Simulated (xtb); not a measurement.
**BaF (SMILES [F][Ba]): GFN1-xTB**

Wanted: a structure relaxation of BaF. 

The results are computed with xtb 6.7.1 later snapshot.

5 further runs of the same task are left out: 5 set aside as unsound or not needed.

## (1) The system as given

BaF: 2 atoms, total charge 0, spin state doublet. As SMILES, `[F][Ba]`. All atoms were displaced at random from a relaxed shape. The run starts from this shape.

Bond lengths: F1–Ba2 2.057 Å.

## (2) A geometry optimisation at GFN1-xTB

xtb.inp

```
$chrg 0
$spin 1
$end
```

input.xyz

```xyz
2
start
F     -0.02688    -0.04397    -0.01609
Ba     0.06623     0.09127     2.03461
```

Command:

```console
xtb input.xyz --gfn 1 -I xtb.inp --opt lax > run.log 2> xtb.err
```

The log of the run:

```text
* xtb version 6.7.1
[...]
          :  # basis functions                  14          :
[...]
          :  # electrons                         9          :
[...]
          :  Hamiltonian                  GFN1-xTB          :
[...]
          :  net charge                          0          :
          :  unpaired electrons                  1          :
[...]
   *** convergence criteria satisfied after 22 iterations ***
[...]
   *** GEOMETRY OPTIMIZATION CONVERGED AFTER 5 ITERATIONS ***
[...]
   *** convergence criteria satisfied after 3 iterations ***
[...]
         ::                     SUMMARY                     ::
         :::::::::::::::::::::::::::::::::::::::::::::::::::::
         :: total energy              -5.678887351032 Eh    ::
         :: gradient norm              0.000159301821 Eh/a0 ::
         :: HOMO-LUMO gap              1.532515661634 eV    ::
         ::.................................................::
         :: SCC energy                -5.681488259331 Eh    ::
         :: -> electrostatic           0.095882981372 Eh    ::
         :: repulsion energy           0.002802354390 Eh    ::
         :: dispersion energy         -0.000201446091 Eh    ::
         :: halogen bond corr.         0.000000000000 Eh    ::
         :: add. restraining           0.000000000000 Eh    ::
         :: total charge              -0.000000000000 e     ::
         :::::::::::::::::::::::::::::::::::::::::::::::::::::
[...]
         5        1.0000           -0.2575638              -7.0087 (HOMO)
         6                         -0.2012449              -5.4762 (LUMO)
[...]
     #   Z sym  total        # sym  WBO       # sym  WBO       # sym  WBO
 ---------------------------------------------------------------------------
     1   9      0.726 --     2      0.726
     2  56      0.726 --     1      0.726
 ---------------------------------------------------------------------------
[...]
          | TOTAL ENERGY               -5.678887351032 Eh   |
          | GRADIENT NORM               0.000159301821 Eh/α |
          | HOMO-LUMO GAP               1.532515661634 eV   |
           -------------------------------------------------
[...]
```

Standard error:

```text
normal termination of xtb
```

It also wrote xtbopt.xyz:

```text
2
 energy: -5.678887351032 gnorm: 0.000159301821 xtb: 6.7.1
F           -0.02943970852568       -0.04768791409099       -0.07246626757174
Ba           0.06878970852568        0.09498791409099        2.09098626757174
```

Run time: 0.026 s. Hardware: 1 thread of Arm Neoverse V1, shared host.

Step by step:

| step | energy from the first frame kept (eV) |
| --- | --- |
| 0 | 0.0000 |
| 1 | -0.0304 |
| 2 | -0.0386 |
| 3 | -0.0393 |
| 4 | -0.0393 |

After the run. Bond lengths: F1–Ba2 2.170 Å.

## (3) Results

At GFN1-xTB:

```
                   quantity         value
    total energy at the end   -5.67889 Eh
              dipole moment        8.30 D
HOMO energy (partly filled)      -7.01 eV
                LUMO energy      -5.48 eV
                bond length       2.170 Å
          dispersion energy  -0.53 kJ/mol
```

What this shows: At the final geometry: Bond lengths: F1–Ba2 2.170 Å. The optimisation took 5 steps and changed the energy by -0.039 eV.
